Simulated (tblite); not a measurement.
**C2H10ClGeNSi (SMILES CC[N]([GeH3])[SiH2]Cl): GFN1-xTB**

We compute a structure relaxation of C2H10ClGeNSi. The job is set up through a Python script.

The calculation is run with tblite 0.8.0.

6 further runs of the same task are left out: 6 set aside as unsound or not needed.

### Step 1. Starting point

C2H10ClGeNSi: 16 atoms, total charge 0, spin state singlet. SMILES: `CC[N]([GeH3])[SiH2]Cl`. The shape is that of a PBE0-D4/def2-TZVP optimisation. This is one conformer, not always the lowest. The run starts from this shape.

Bond lengths: C1–C2 1.519 Å, C2–N3 1.464 Å, N3–Ge4 1.851 Å, N3–Si5 1.700 Å, Si5–Cl6 2.075 Å, C1–H7 1.093 Å, C1–H8 1.093 Å, C1–H9 1.092 Å, C2–H10 1.096 Å, C2–H11 1.097 Å, Ge4–H12 1.533 Å, Ge4–H13 1.540 Å, Ge4–H14 1.539 Å, Si5–H15 1.479 Å, Si5–H16 1.482 Å. Some angles: C1–C2–N3 114.1°, C2–N3–Ge4 116.8°, C2–N3–Si5 119.5°, Ge4–N3–Si5 122.9°, N3–Si5–Cl6 114.1°, C1–C2–H10 109.4°, C1–C2–H11 109.7°, N3–C2–H10 108.4°, N3–C2–H11 109.0°, C2–C1–H7 110.4°.

### Step 2. A geometry optimisation at GFN1-xTB

start.xyz

```xyz
16

C     -0.685600    -1.792000    -0.371300
C      0.412800    -1.055400     0.375100
N      0.359500     0.401200     0.234500
Ge     0.891800     1.103200    -1.393200
Si    -0.406200     1.329900     1.434700
Cl    -2.478500     1.290900     1.344000
H     -0.594900    -2.870200    -0.217100
H     -0.631500    -1.603600    -1.446600
H     -1.671100    -1.474100    -0.025300
H      0.356400    -1.302300     1.441800
H      1.393700    -1.410600     0.035800
H      1.041500     2.617200    -1.206800
H     -0.128000     0.805700    -2.507800
H      2.231600     0.430000    -1.739300
H     -0.017900     2.747500     1.271100
H     -0.073500     0.782300     2.770500
```

calc.py

```python
# GFN1-xTB geometry optimisation
import json
import numpy as np
from tblite.interface import Calculator
from tblite.interface import symbols_to_numbers
from scipy.optimize import minimize

symbols = list(map(str, np.loadtxt("start.xyz", skiprows=2, usecols=0, dtype=str, ndmin=1)))
numbers = np.array(symbols_to_numbers(symbols))
positions = np.loadtxt("start.xyz", skiprows=2, usecols=(1, 2, 3), ndmin=2) / 0.5291772

calc = Calculator("GFN1-xTB", numbers, positions, charge=0, uhf=0)
calc.set("verbosity", 0)
calc.set("accuracy", 0.01)
last, frames, energies, grads = [None], [], [], []

def fun(x):
    calc.update(x.reshape(-1, 3))
    last[0] = calc.singlepoint(last[0])
    return float(last[0].get('energy')), last[0].get('gradient').ravel()

def show(x):
    e, g = fun(x)
    frames.append(x.reshape(-1, 3).tolist())
    energies.append(e)
    grads.append(g.reshape(-1, 3).tolist())
    print(f"{len(energies) - 1:4d} {e:16.9f} {np.abs(g).max():12.3e} {np.linalg.norm(g):12.3e}")

print("step      energy/Eh       max grad     grad norm")
show(positions.ravel())
opt = minimize(fun, positions.ravel(), jac=True, method="BFGS", callback=show, options={"gtol": 3e-05, "maxiter": 500})
print("converged:", opt.success, "-", opt.message)
fun(opt.x)
sp = last[0]
final = opt.x.reshape(-1, 3)
print("final geometry (angstrom)")
for s, p in zip(symbols, final * 0.529177210903):
    print(f"{s:<2} {p[0]:12.6f} {p[1]:12.6f} {p[2]:12.6f}")
print(f"E(total): {sp.get('energy') * 627.5095:.8f} kcal/mol")
eps = np.atleast_2d(sp.get("orbital-energies")) * 27.211386
occ = np.atleast_2d(sp.get("orbital-occupations"))
filled = occ.sum(axis=0) if eps.shape[0] == 1 else occ[0]
homo = np.nonzero(filled > 0.5)[0].max()
print("  MO   occupation   energy/eV")
for i in range(max(0, homo - 4), min(eps.shape[1], homo + 5)):
    print(f"{i + 1:4d} {filled[i]:10.4f} {eps[0, i]:12.4f}")
mu = sp.get("dipole") * 2.541746
print(f"|mu|: {np.linalg.norm(mu):.4f} D, components " + " ".join(f"{c:.4f}" for c in mu))
q = sp.get("charges")
print("Charges:", " ".join(f"{s}{i + 1}={c:+.4f}" for i, (s, c) in enumerate(zip(symbols, q))))
out = {k: np.asarray(sp.get(k)).tolist() for k in ("energy", "gradient", "charges", "dipole", "orbital-energies", "orbital-occupations")}
out.update(symbols=symbols, positions=(positions * 0.529177210903).tolist(), final=final.tolist(), frames=frames, step_energies=energies, grads=grads, success=bool(opt.success))
json.dump(out, open("results.json", "w"))
```

On the command line:

```
$ python calc.py
```

What it wrote:

```text
step      energy/Eh       max grad     grad norm
   0    -20.687508300    2.403e-02    5.195e-02
   1    -20.689762275    1.539e-02    3.572e-02
   2    -20.691995248    5.088e-03    1.447e-02
   3    -20.692179307    4.737e-03    1.155e-02
   4    -20.692449024    3.876e-03    7.730e-03
   5    -20.692596759    3.781e-03    8.554e-03
   6    -20.692695592    4.286e-03    8.508e-03
   7    -20.692833664    3.260e-03    6.759e-03
   8    -20.692906692    2.038e-03    5.327e-03
   9    -20.692951396    2.128e-03    4.852e-03
  10    -20.692993960    1.801e-03    4.648e-03
  11    -20.693031744    1.558e-03    4.279e-03
  12    -20.693064703    1.397e-03    3.878e-03
  13    -20.693090982    1.989e-03    3.708e-03
  14    -20.693115261    1.745e-03    3.611e-03
  15    -20.693138769    1.258e-03    3.406e-03
[... 92 lines of this table left out ...]
 108    -20.693408035    1.015e-04    3.213e-04
 109    -20.693408228    1.293e-04    3.665e-04
 110    -20.693408539    1.534e-04    4.018e-04
 111    -20.693408995    1.242e-04    3.742e-04
 112    -20.693409290    6.881e-05    2.378e-04
 113    -20.693409374    3.807e-05    1.252e-04
 114    -20.693409398    3.069e-05    9.134e-05
 115    -20.693409412    2.734e-05    8.950e-05
converged: True - Optimization terminated successfully.
final geometry (angstrom)
C     -0.602649    -1.791667    -0.433424
C      0.439268    -1.077104     0.417496
N      0.334922     0.392970     0.311895
Ge     0.816437     1.059683    -1.386633
Si    -0.470246     1.375520     1.496744
Cl    -2.484321     1.462342     1.382400
H     -0.542134    -2.867391    -0.267002
H     -0.430940    -1.593023    -1.496486
H     -1.606732    -1.451829    -0.177804
H      0.311378    -1.369498     1.465756
H      1.443235    -1.396992     0.101246
H      1.074342     2.517342    -1.265934
H     -0.248464     0.848797    -2.412201
H      2.043200     0.337475    -1.827379
H      0.052354     2.717642     1.295726
H     -0.129550     0.835433     2.795699
E(total): -12985.31099351 kcal/mol
  MO   occupation   energy/eV
  15     2.0000     -12.8667
  16     2.0000     -12.7521
  17     2.0000     -12.2316
  18     2.0000     -11.8679
  19     2.0000     -10.9349
  20     0.0000      -6.1017
  21     0.0000      -5.7192
  22     0.0000      -5.3112
  23     0.0000      -4.8275
|mu|: 1.7494 D, components 0.7426 -1.5822 -0.0743
Charges: C1=-0.0906 C2=+0.1079 N3=-0.3824 Ge4=+0.2283 Si5=+0.3378 Cl6=-0.1001 H7=+0.0294 H8=+0.0357 H9=+0.0393 H10=+0.0246 H11=+0.0207 H12=-0.0389 H13=-0.0476 H14=-0.0470 H15=-0.0542 H16=-0.0630
```

Run time: 5.4 s. Hardware: 1 thread of Intel Xeon at 2.70GHz, shared host.

Step by step:

| step | energy from the first frame kept (eV) | largest force (eV/Å) |
| --- | --- | --- |
| 0 | 0.0000 | 1.7275 |
| 5 | -0.1385 | 0.2245 |
| 10 | -0.1493 | 0.1063 |
| 15 | -0.1532 | 0.0740 |
| 20 | -0.1554 | 0.0649 |
| 25 | -0.1565 | 0.0328 |
| 30 | -0.1573 | 0.0256 |
| 35 | -0.1576 | 0.0139 |
| 40 | -0.1577 | 0.0185 |
| 45 | -0.1579 | 0.0184 |
| 50 | -0.1581 | 0.0201 |
| 55 | -0.1585 | 0.0210 |
| 60 | -0.1588 | 0.0259 |
| 65 | -0.1591 | 0.0154 |
| 70 | -0.1593 | 0.0235 |
| 75 | -0.1596 | 0.0294 |
| 80 | -0.1599 | 0.0264 |
| 85 | -0.1602 | 0.0170 |
| 90 | -0.1602 | 0.0157 |
| 95 | -0.1603 | 0.0096 |
| 100 | -0.1604 | 0.0078 |
| 105 | -0.1605 | 0.0170 |
| 110 | -0.1606 | 0.0090 |
| 115 | -0.1606 | 0.0017 |

After the run. Bond lengths: C1–C2 1.523 Å, C2–N3 1.478 Å, N3–Ge4 1.887 Å, N3–Si5 1.737 Å, Si5–Cl6 2.019 Å, C1–H7 1.090 Å, C1–H8 1.095 Å, C1–H9 1.090 Å, C2–H10 1.096 Å, C2–H11 1.100 Å, Ge4–H12 1.485 Å, Ge4–H13 1.493 Å, Ge4–H14 1.490 Å, Si5–H15 1.454 Å, Si5–H16 1.447 Å. Some angles: C1–C2–N3 112.2°, C2–N3–Ge4 113.4°, C2–N3–Si5 123.1°, Ge4–N3–Si5 122.2°, N3–Si5–Cl6 116.6°, C1–C2–H10 109.2°, C1–C2–H11 109.1°, N3–C2–H10 109.0°, N3–C2–H11 109.5°, C2–C1–H7 109.9°.

### Step 3. Summary of results

At GFN1-xTB:

```
               quantity         value
total energy at the end  -20.69341 Eh
          dipole moment        1.75 D
            HOMO energy     -10.93 eV
            LUMO energy      -6.10 eV
          HOMO–LUMO gap       4.83 eV
```

At the final geometry: Bond lengths: C1–C2 1.523 Å, C2–N3 1.478 Å, N3–Ge4 1.887 Å, N3–Si5 1.737 Å, Si5–Cl6 2.019 Å, C1–H7 1.090 Å, C1–H8 1.095 Å, C1–H9 1.090 Å, C2–H10 1.096 Å, C2–H11 1.100 Å, Ge4–H12 1.485 Å, Ge4–H13 1.493 Å, Ge4–H14 1.490 Å, Si5–H15 1.454 Å, Si5–H16 1.447 Å. Some angles: C1–C2–N3 112.2°, C2–N3–Ge4 113.4°, C2–N3–Si5 123.1°, Ge4–N3–Si5 122.2°, N3–Si5–Cl6 116.6°, C1–C2–H10 109.2°, C1–C2–H11 109.1°, N3–C2–H10 109.0°, N3–C2–H11 109.5°, C2–C1–H7 109.9°. The optimisation took 115 steps and changed the energy by -0.161 eV. Mulliken charges run from -0.38 on N3 to +0.34 on Si5.
